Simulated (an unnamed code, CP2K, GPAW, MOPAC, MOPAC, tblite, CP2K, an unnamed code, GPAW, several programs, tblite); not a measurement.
**What cheap methods get right for Al2BiAs**

Al2BiAs is computed with 9 methods, from the cheapest up to r2SCAN.

Method: no spin polarisation, static lattice; gaps from single points on the cell relaxed beforehand with r²SCAN, in MOPAC, tblite, CP2K, the unnamed code, GPAW (versions at each run).

### Step 1. Starting point

It takes space group I-42d (No. 122, tetragonal). The conventional cell has a = 6.023 Å, b = 6.023 Å, c = 11.954 Å, α = 90.00°, β = 90.00°, γ = 90.00°. As (site symmetry -4) is surrounded by 4 Al at 2.49 Å. Al (site symmetry 2) is surrounded by 2 As at 2.49 Å and 2 Bi at 2.73 Å. Bi (site symmetry -4) is surrounded by 4 Al at 2.73 Å.

Coordinates:

```
CELL_PARAMETERS angstrom
-3.01167 3.01167 5.97684
3.01167 -3.01167 5.97684
3.01167 3.01167 -5.97684
ATOMIC_POSITIONS crystal
As 0.00000 0.00000 0.00000
Al 0.62500 0.66010 0.53510
As 0.25000 0.75000 0.50000
Al 0.91010 0.37500 0.03510
Bi 0.50000 0.50000 0.00000
Al 0.12500 0.08990 0.46490
Bi 0.75000 0.25000 0.50000
Al 0.33990 0.87500 0.96490
```

The structure type (ordered alloy on zincblende lattice) is imposed and need not be the compound's stable one.

### Step 2. PM7 (semi-empirical, MOPAC 23.2.5)

The gap of PM6 and PM7 is a difference of Hartree-Fock-like orbital energies, with no screening; it often comes out too large, and it hangs on the parameters.

The input, run.mop:

```
PM7 1SCF GRADIENTS AUX(PRECISION=6) THREADS=1
crystal as a cluster of 2x2x1 conventional cells

As 0.000000 1 0.000000 1 0.000000 1
Al 1.717231 1 1.505833 1 4.482630 1
As 3.011665 1 0.000000 1 2.988420 1
Al 10.540828 1 1.717231 1 7.471049 1
Bi 0.000000 1 0.000000 1 5.976840 1
Al 1.294435 1 1.505833 1 10.459469 1
Bi 0.000000 1 3.011665 1 2.988420 1
Al 1.505833 1 10.329431 1 7.471049 1
As 6.023331 1 0.000000 1 0.000000 1
Al 7.740561 1 1.505833 1 4.482630 1
As 9.034996 1 0.000000 1 2.988420 1
Al 4.517498 1 1.717231 1 7.471049 1
Bi 6.023331 1 0.000000 1 5.976840 1
Al 7.317765 1 1.505833 1 10.459469 1
Bi 6.023331 1 3.011665 1 2.988420 1
Al 7.529163 1 10.329431 1 7.471049 1
As 0.000000 1 6.023331 1 0.000000 1
Al 1.717231 1 7.529163 1 4.482630 1
As 3.011665 1 6.023331 1 2.988420 1
Al 10.540828 1 7.740561 1 7.471049 1
Bi 0.000000 1 6.023331 1 5.976840 1
Al 1.294435 1 7.529163 1 10.459469 1
Bi 0.000000 1 9.034996 1 2.988420 1
Al 1.505833 1 4.306100 1 7.471049 1
As 3.011665 1 3.011665 1 5.976840 1
Al 4.728896 1 4.517498 1 10.459469 1
As 6.023331 1 3.011665 1 8.965259 1
Al 1.505833 1 4.728896 1 1.494210 1
Bi 3.011665 1 3.011665 1 0.000000 1
Al 4.306100 1 4.517498 1 4.482630 1
Bi 3.011665 1 6.023331 1 8.965259 1
Al 4.517498 1 1.294435 1 1.494210 1
As 6.023331 1 6.023331 1 0.000000 1
Al 7.740561 1 7.529163 1 4.482630 1
As 9.034996 1 6.023331 1 2.988420 1
Al 4.517498 1 7.740561 1 7.471049 1
Bi 6.023331 1 6.023331 1 5.976840 1
Al 7.317765 1 7.529163 1 10.459469 1
Bi 6.023331 1 9.034996 1 2.988420 1
Al 7.529163 1 4.306100 1 7.471049 1
As 9.034996 1 3.011665 1 5.976840 1
Al 10.752226 1 4.517498 1 10.459469 1
As 12.046661 1 3.011665 1 8.965259 1
Al 7.529163 1 4.728896 1 1.494210 1
Bi 9.034996 1 3.011665 1 0.000000 1
Al 10.329431 1 4.517498 1 4.482630 1
Bi 9.034996 1 6.023331 1 8.965259 1
Al 10.540828 1 1.294435 1 1.494210 1
As 3.011665 1 9.034996 1 5.976840 1
Al 4.728896 1 10.540828 1 10.459469 1
As 6.023331 1 9.034996 1 8.965259 1
Al 1.505833 1 10.752226 1 1.494210 1
Bi 3.011665 1 9.034996 1 0.000000 1
Al 4.306100 1 10.540828 1 4.482630 1
Bi 3.011665 1 12.046661 1 8.965259 1
Al 4.517498 1 7.317765 1 1.494210 1
As 9.034996 1 9.034996 1 5.976840 1
Al 10.752226 1 10.540828 1 10.459469 1
As 12.046661 1 9.034996 1 8.965259 1
Al 7.529163 1 10.752226 1 1.494210 1
Bi 9.034996 1 9.034996 1 0.000000 1
Al 10.329431 1 10.540828 1 4.482630 1
Bi 9.034996 1 12.046661 1 8.965259 1
Al 10.540828 1 7.317765 1 1.494210 1
Tv 12.046661 1 0.000000 1 0.000000 1
Tv 0.000000 1 12.046661 1 0.000000 1
Tv 0.000000 1 0.000000 1 11.953679 1
```

Launch:

```sh
$ mopac run.mop
```

The log of the run (excerpt; [...] marks lines left out):

```text
[...]
           Empirical Formula: As16 Al32 Bi16  =    64 atoms
[...]
     SCF FIELD WAS ACHIEVED
[...]
                                                       MOPAC v23.2.5 Linux
          FINAL HEAT OF FORMATION =       2984.19756 KCAL/MOL =   12485.88260 KJ/MOL
          H.o.F. per unit cell    =        186.51235 KCAL, for 16 unit cells, unit cell = As1 Al2 Bi1
          GRADIENT NORM           =       1204.58088          =       150.57261 PER ATOM
          IONIZATION POTENTIAL    =          7.728272 EV
          HOMO LUMO ENERGIES (EV) =         -7.728 -3.811
          NO. OF FILLED LEVELS    =        128
          MOLECULAR WEIGHT        =       5405.8413         POINT GROUP:  C1
          VOLUME OF UNIT CELL     =       1734.742 CUBIC ANGSTROMS
          DENSITY                 =          5.175 GRAMS/CC
                              A   =         12.047 ANGSTROMS
                              B   =         12.047 ANGSTROMS
                              C   =         11.954 ANGSTROMS
[...]
                             CARTESIAN COORDINATES
   1   As        0.000000000     0.000000000     0.000000000
   2   Al        1.717231000     1.505833000     4.482630000
   3   As        3.011665000     0.000000000     2.988420000
   4   Al       10.540828000     1.717231000     7.471049000
   5   Bi        0.000000000     0.000000000     5.976840000
   6   Al        1.294435000     1.505833000    10.459469000
   7   Bi        0.000000000     3.011665000     2.988420000
   8   Al        1.505833000    10.329431000     7.471049000
   9   As        6.023331000     0.000000000     0.000000000
  10   Al        7.740561000     1.505833000     4.482630000
  11   As        9.034996000     0.000000000     2.988420000
  12   Al        4.517498000     1.717231000     7.471049000
  13   Bi        6.023331000     0.000000000     5.976840000
[...]
              NET ATOMIC CHARGES AND DIPOLE CONTRIBUTIONS
  ATOM NO.   TYPE          CHARGE      No. of ELECS.   s-Pop       p-Pop       d-Pop
    1         As           0.581355        4.4186     1.14702     3.23847     0.03315
    2         Al          -0.528630        3.5286     0.25863     2.83699     0.43301
    3         As           0.578716        4.4213     1.14758     3.24046     0.03325
    4         Al          -0.533758        3.5338     0.25774     2.84399     0.43203
    5         Bi           0.487114        4.5129     1.60938     2.89577     0.00774
    6         Al          -0.536109        3.5361     0.25752     2.84685     0.43173
    7         Bi           0.486941        4.5131     1.60950     2.89581     0.00774
    8         Al          -0.528280        3.5283     0.25841     2.83673     0.43314
    9         As           0.578779        4.4212     1.14756     3.24045     0.03322
   10         Al          -0.533917        3.5339     0.25775     2.84403     0.43214
   11         As           0.580960        4.4190     1.14710     3.23874     0.03320
   12         Al          -0.534709        3.5347     0.25799     2.84470     0.43202
[...]
 * JOB ENDED NORMALLY *
[...]
```

Hardware: 1 thread of Arm Neoverse V2, shared host.

Gap 3.92 eV. The 64 atoms of the cluster fold only a few k-points onto the zone centre, so gap and energy may not be converged in the cluster's size. The energy is far off (a heat of formation of +47 kcal/mol an atom): the parameters don't suit this compound.

### Step 3. GFN1-xTB (tight binding, tblite 0.8.0)

The input, run.py:

```python
import json
from ase import Atoms
from ase.build import make_supercell
from ase.units import Bohr, GPa, Hartree
from tblite.interface import Calculator

atoms = Atoms(['As', 'Al', 'As', 'Al', 'Bi', 'Al', 'Bi', 'Al'],
              cell=[[-3.01166527, 3.01166527, 5.97683955], [3.01166527, -3.01166527, 5.97683955], [3.01166527, 3.01166527, -5.97683955]],
              scaled_positions=[[0.0, 0.0, 0.0], [0.625, 0.660096517, 0.535096517], [0.25, 0.75, 0.5], [0.910096517, 0.375, 0.035096517], [0.5, 0.5, 0.0], [0.125, 0.089903483, 0.464903483], [0.75, 0.25, 0.5], [0.339903483, 0.875, -0.035096517]],
              pbc=True)
cluster = make_supercell(atoms, [[0, 2, 2], [2, 0, 2], [1, 1, 0]])
calc = Calculator('GFN1-xTB', cluster.numbers, cluster.positions / Bohr, lattice=cluster.cell[:] / Bohr, periodic=cluster.pbc)
calc.set('temperature', 0.02 / Hartree)
calc.set('max-iter', 150)
res = calc.singlepoint()
levels = res.get('orbital-energies') * Hartree
nv = round(res.get('orbital-occupations').sum() / 2)
cells = len(cluster) // len(atoms)
out = {'energy_per_cell': res.get('energy') * Hartree / cells, 'homo': levels[nv - 1], 'lumo': levels[nv],
       'stress': (-res.get('virial') * Hartree / cluster.get_volume() / GPa).tolist(), 'charges': res.get('charges')[:len(atoms)].tolist(), 'electrons': 2 * nv / cells}
json.dump(out, open('results.json', 'w'))
for key, value in out.items():
    print(key, value)
```

Launch:

```sh
$ python run.py
```

The log of the run:

```text
------------------------------------------------------------
  cycle        total energy    energy error   density error
------------------------------------------------------------
      1     -115.5218577346  -1.1535636E+02   3.3244758E-01
      2     -115.8552080016  -3.3335027E-01   1.7813889E-01
      3     -115.5973833017   2.5782470E-01   1.2257150E-01
      4     -112.7978304148   2.7995529E+00   2.0869362E-01
      5     -115.8835067038  -3.0856763E+00   4.0869979E-03
      6     -115.8835653270  -5.8623226E-05   1.0141240E-03
      7     -115.8835354940   2.9833022E-05   5.8143871E-04
      8     -115.8835661754  -3.0681378E-05   1.7714839E-04
      9     -115.8835682330  -2.0576514E-06   1.0677930E-04
     10     -115.8835685587  -3.2563024E-07   5.5144480E-05
     11     -115.8835686772  -1.1852902E-07   3.9069607E-05
     12     -115.8835687276  -5.0392984E-08   1.2445671E-05
------------------------------------------------------------

energy_per_cell -394.1690653159396
homo -7.151621937376408
lumo -6.884308088010802
stress [[3.144703077657458, -1.592917675526507e-07, -2.1630705534188208e-07], [-1.5929176747832215e-07, 3.1447028205397802, -9.561705427761902e-08], [-2.163070551088897e-07, -9.561705434106114e-08, 3.2318828104152217]]
charges [0.030714117465743096, -0.09212674304411975, 0.030734152507441326, -0.09210714167360512, 0.1535336953004247, -0.09212584144537328, 0.15350727157329325, -0.09210742778906619]
electrons 32.0
```

Gap 0.27 eV; pressure 3.2 GPa. The 64 atoms of the cluster fold only a few k-points onto the zone centre, so gap and energy may not be converged in the cluster's size.

Further single points at scaled volumes (the reference cell, shape and fractional coordinates held; logs not shown):

```
volume (Å³/atom)  energy (meV/atom, from the lowest)
           23.85                               174.4
           25.48                                68.7
           27.11                                16.0
           28.73                                 0.0
           30.36                                 9.9
```

A third-order Birch-Murnaghan fit gives V₀ = 28.83 Å³ an atom and B₀ = 44 GPa, with shape and fractional coordinates held.

### Step 4. GFN2-xTB (tight binding, tblite 0.8.0)

The input, run.py:

```python
import json
from ase import Atoms
from ase.build import make_supercell
from ase.units import Bohr, GPa, Hartree
from tblite.interface import Calculator

atoms = Atoms(['As', 'Al', 'As', 'Al', 'Bi', 'Al', 'Bi', 'Al'],
              cell=[[-3.01166527, 3.01166527, 5.97683955], [3.01166527, -3.01166527, 5.97683955], [3.01166527, 3.01166527, -5.97683955]],
              scaled_positions=[[0.0, 0.0, 0.0], [0.625, 0.660096517, 0.535096517], [0.25, 0.75, 0.5], [0.910096517, 0.375, 0.035096517], [0.5, 0.5, 0.0], [0.125, 0.089903483, 0.464903483], [0.75, 0.25, 0.5], [0.339903483, 0.875, -0.035096517]],
              pbc=True)
cluster = make_supercell(atoms, [[0, 2, 2], [2, 0, 2], [1, 1, 0]])
calc = Calculator('GFN2-xTB', cluster.numbers, cluster.positions / Bohr, lattice=cluster.cell[:] / Bohr, periodic=cluster.pbc)
calc.set('temperature', 0.02 / Hartree)
calc.set('max-iter', 150)
res = calc.singlepoint()
levels = res.get('orbital-energies') * Hartree
nv = round(res.get('orbital-occupations').sum() / 2)
cells = len(cluster) // len(atoms)
out = {'energy_per_cell': res.get('energy') * Hartree / cells, 'homo': levels[nv - 1], 'lumo': levels[nv],
       'stress': (-res.get('virial') * Hartree / cluster.get_volume() / GPa).tolist(), 'charges': res.get('charges')[:len(atoms)].tolist(), 'electrons': 2 * nv / cells}
json.dump(out, open('results.json', 'w'))
for key, value in out.items():
    print(key, value)
```

Launch:

```sh
$ python run.py
```

The log of the run:

```text
------------------------------------------------------------
  cycle        total energy    energy error   density error
------------------------------------------------------------
      1     -106.8056996158  -1.0737742E+02   3.1209672E-01
      2     -108.5431389931  -1.7374394E+00   3.7587116E-01
      3     -110.0761766159  -1.5330376E+00   2.1711542E-01
      4     -109.8843463438   1.9183027E-01   2.1997151E-01
      5     -110.0094921948  -1.2514585E-01   8.3666056E-02
      6     -110.2588915680  -2.4939937E-01   6.9716379E-02
      7     -110.2950880070  -3.6196439E-02   1.6599406E-02
      8     -110.2952611085  -1.7310147E-04   5.2223229E-03
      9     -110.2961328516  -8.7174309E-04   3.3218164E-03
     10     -110.2960703247   6.2526899E-05   2.5203500E-03
     11     -110.2963393157  -2.6899097E-04   1.5470789E-03
     12     -110.2963461605  -6.8448574E-06   1.2752092E-03
     13     -110.2963629621  -1.6801553E-05   5.6514343E-04
     14     -110.2963647152  -1.7531515E-06   2.8957503E-04
     15     -110.2963654650  -7.4975647E-07   1.1611697E-04
     16     -110.2963658508  -3.8580956E-07   4.2696343E-05
     17     -110.2963659132  -6.2424277E-08   3.6533913E-05
     18     -110.2963659083   4.8822812E-09   2.0142313E-05
     19     -110.2963659114  -3.0858729E-09   1.2465498E-05
------------------------------------------------------------

energy_per_cell -375.16462373758617
homo -8.758037382189825
lumo -7.641939804709123
stress [[1.4150330620441376, -2.7774330260003413e-07, -2.678170456726384e-07], [-2.777433026583453e-07, 1.4150328820397133, -3.446809804550064e-07], [-2.678170456931823e-07, -3.446809805032045e-07, 1.634048229663862]]
charges [-0.20888516555870826, 0.14324209276459432, -0.2089017927191691, 0.14324077396166013, -0.07757040594901143, 0.14324057909465426, -0.07757457306383353, 0.14323945493803614]
electrons 32.0
```

Gap 1.12 eV; pressure 1.5 GPa. The 64 atoms of the cluster fold only a few k-points onto the zone centre, so gap and energy may not be converged in the cluster's size.

Further single points at scaled volumes (the reference cell, shape and fractional coordinates held; logs not shown):

```
volume (Å³/atom)  energy (meV/atom, from the lowest)
           23.85                               127.8
           25.48                                36.4
           27.11                                 0.0
           28.73                                 1.6
           30.36                                29.4
```

A third-order Birch-Murnaghan fit gives V₀ = 27.81 Å³ an atom and B₀ = 54 GPa, with shape and fractional coordinates held.

### Step 5. PBE/DZVP (small basis, CP2K 2026.2)

A small atomic basis brings errors of its own in gap and pressure, and the grid adds noise to the pressure.

The input, run.inp:

```
&GLOBAL
 PROJECT run
 RUN_TYPE ENERGY_FORCE
 PRINT_LEVEL LOW
&END GLOBAL
&FORCE_EVAL
 METHOD QS
 STRESS_TENSOR ANALYTICAL
 &DFT
  BASIS_SET_FILE_NAME BASIS_MOLOPT
  POTENTIAL_FILE_NAME GTH_POTENTIALS
  &QS
   EXTRAPOLATION USE_GUESS
  &END QS
  &MGRID
   CUTOFF 350
   REL_CUTOFF 50
  &END MGRID
  &XC
   &XC_FUNCTIONAL PBE
   &END XC_FUNCTIONAL
  &END XC
  &KPOINTS
   SCHEME MONKHORST-PACK 5 5 5
   SYMMETRY F
   FULL_GRID F
  &END KPOINTS
  &SCF
   ADDED_MOS 14
   EPS_SCF 1e-6
   MAX_SCF 80
   &DIAGONALIZATION
   &END DIAGONALIZATION
   &MIXING
    METHOD BROYDEN_MIXING
    ALPHA 0.3
   &END MIXING
   &SMEAR
    METHOD FERMI_DIRAC
    ELECTRONIC_TEMPERATURE [K] 232
   &END SMEAR
   &PRINT
    &ITERATION_INFO
    &END ITERATION_INFO
   &END PRINT
  &END SCF
  &PRINT
   &BAND_STRUCTURE
    FILE_NAME bands.bs
    ADDED_MOS 6
    &KPOINT_SET
     UNITS B_VECTOR
     SPECIAL_POINT 0.00000000 0.00000000 0.00000000
     NPOINTS 0
    &END KPOINT_SET
    &KPOINT_SET
     UNITS B_VECTOR
     SPECIAL_POINT 0.00000000 0.00000000 0.50000000
     NPOINTS 0
    &END KPOINT_SET
    &KPOINT_SET
     UNITS B_VECTOR
     SPECIAL_POINT 0.25000000 0.25000000 0.25000000
     NPOINTS 0
    &END KPOINT_SET
    &KPOINT_SET
     UNITS B_VECTOR
     SPECIAL_POINT 0.00000000 0.50000000 0.00000000
     NPOINTS 0
    &END KPOINT_SET
    &KPOINT_SET
     UNITS B_VECTOR
     SPECIAL_POINT 0.50000000 0.50000000 -0.50000000
     NPOINTS 0
    &END KPOINT_SET
    &KPOINT_SET
     UNITS B_VECTOR
     SPECIAL_POINT 0.31347610 0.68652390 -0.31347610
     NPOINTS 0
    &END KPOINT_SET
    &KPOINT_SET
     UNITS B_VECTOR
     SPECIAL_POINT -0.31347610 0.31347610 0.31347610
     NPOINTS 0
    &END KPOINT_SET
    &KPOINT_SET
     UNITS B_VECTOR
     SPECIAL_POINT -0.12695219 0.12695219 0.50000000
     NPOINTS 0
    &END KPOINT_SET
    &KPOINT_SET
     UNITS B_VECTOR
     SPECIAL_POINT 0.50000000 0.50000000 -0.12695219
     NPOINTS 0
    &END KPOINT_SET
    &KPOINT_SET
     UNITS B_VECTOR
     SPECIAL_POINT 0.25000000 0.00000000 0.00000000
     NPOINTS 0
    &END KPOINT_SET
    &KPOINT_SET
     UNITS B_VECTOR
     SPECIAL_POINT 0.00000000 0.25000000 0.00000000
     NPOINTS 0
    &END KPOINT_SET
    &KPOINT_SET
     UNITS B_VECTOR
     SPECIAL_POINT 0.00000000 0.00000000 0.25000000
     NPOINTS 0
    &END KPOINT_SET
    &KPOINT_SET
     UNITS B_VECTOR
     SPECIAL_POINT 0.25000000 0.25000000 0.00000000
     NPOINTS 0
    &END KPOINT_SET
    &KPOINT_SET
     UNITS B_VECTOR
     SPECIAL_POINT 0.25000000 0.00000000 0.25000000
     NPOINTS 0
    &END KPOINT_SET
    &KPOINT_SET
     UNITS B_VECTOR
     SPECIAL_POINT 0.00000000 0.25000000 0.25000000
     NPOINTS 0
    &END KPOINT_SET
   &END BAND_STRUCTURE
  &END PRINT
 &END DFT
 &SUBSYS
  &CELL
   A 7.33913254 0.00000000 0.00000000
   B 2.39569943 6.93710968 0.00000000
   C -4.86741599 -3.46855484 4.25913787
  &END CELL
  &COORD
   SCALED
   As 0.00000000 -0.00000000 -0.00000000
   Al 0.62500000 0.66009652 0.53509652
   As 0.25000000 0.75000000 0.50000000
   Al 0.91009652 0.37500000 0.03509652
   Bi 0.50000000 0.50000000 0.00000000
   Al 0.12500000 0.08990348 0.46490348
   Bi 0.75000000 0.25000000 0.50000000
   Al 0.33990348 0.87500000 -0.03509652
  &END COORD
  &KIND As
   BASIS_SET DZVP-MOLOPT-SR-GTH
   POTENTIAL GTH-PBE
  &END KIND
  &KIND Al
   BASIS_SET DZVP-MOLOPT-SR-GTH
   POTENTIAL GTH-PBE
  &END KIND
  &KIND Bi
   BASIS_SET DZVP-MOLOPT-SR-GTH
   POTENTIAL GTH-PBE
  &END KIND
 &END SUBSYS
 &PRINT
  &STRESS_TENSOR
  &END STRESS_TENSOR
  &FORCES
  &END FORCES
 &END PRINT
&END FORCE_EVAL
```

Launch:

```sh
$ cp2k.psmp -i run.inp
```

The log of the run (excerpt; [...] marks lines left out):

```text
[...]
 CP2K| version string:                                       CP2K version 2026.2
[...]
                             - Atoms:                                          8
[...]
                             - Spherical basis functions:                    104
[...]
 Number of electrons:                                                         32
[...]
     1 NoMix/Diag. 0.30E+00     1.08101214       -32.3444032174 -3.23E+01
[...]
    12 Broy./Diag. 0.30E+00     0.00000059       -32.0379607020 -1.37E-05
  *** SCF run converged in    12 steps ***
[...]
  Overlap energy of the core charge distribution:               0.00000000040231
  Self energy of the core charge distribution:                -73.00570170580296
  Core Hamiltonian energy:                                     15.41982532384526
  Hartree energy:                                              34.62529461018238
  Exchange-correlation energy:                                 -9.07737893065625
  Electronic entropic energy:                                  -0.00000000000481
  Fermi energy:                                                 0.14623349873983
  Total energy:                                               -32.03796070203407
  Total energy (extrapolated to T->0):                        -32.03796070203167
[...]
 ENERGY| Total FORCE_EVAL ( QS ) energy [hartree]            -32.037958083964163
 FORCES| Atomic forces [hartree/bohr]
 FORCES|   Atom     x               y               z               |f|
 FORCES|      1  1.74102123E-08  1.32563161E-08  7.97602399E-09   2.32908215E-08
 FORCES|      2  2.54001044E-04 -3.56430455E-04 -4.37628674E-04   6.18932998E-04
 FORCES|      3  6.61929935E-09  2.05737062E-08  9.61896192E-09   2.36562241E-08
 FORCES|      4 -2.53975980E-04  3.56414409E-04 -4.37648736E-04   6.18927658E-04
 FORCES|      5 -8.57241519E-09 -4.36832034E-08 -1.10284209E-08   4.58621263E-08
 FORCES|      6 -2.54008281E-04  3.56452755E-04  4.37626903E-04   6.18947558E-04
 FORCES|      7 -3.03294198E-08 -9.02955795E-09  2.10848955E-09   3.17151754E-08
 FORCES|      8  2.53995168E-04 -3.56414874E-04  4.37646545E-04   6.18934250E-04
 FORCES| Sum    -2.92122603E-09  2.95300372E-09  4.71305803E-09
 FORCES| Total atomic force                                       6.28225345E-09
[...]
```

Run time: 22 s. Hardware: 2 threads of Arm Neoverse V2, shared host; peak memory 0.62 GiB.

Gap 0.73 eV; pressure 1.8 GPa.

Further single points at scaled volumes (the reference cell, shape and fractional coordinates held; logs not shown):

```
volume (Å³/atom)  energy (meV/atom, from the lowest)
           23.85                               129.9
           25.48                                41.2
           27.11                                 2.4
           28.73                                 0.0
           30.36                                24.1
```

A third-order Birch-Murnaghan fit gives V₀ = 28.03 Å³ an atom and B₀ = 51 GPa, with shape and fractional coordinates held.

(Continued in part 2 of 2.)
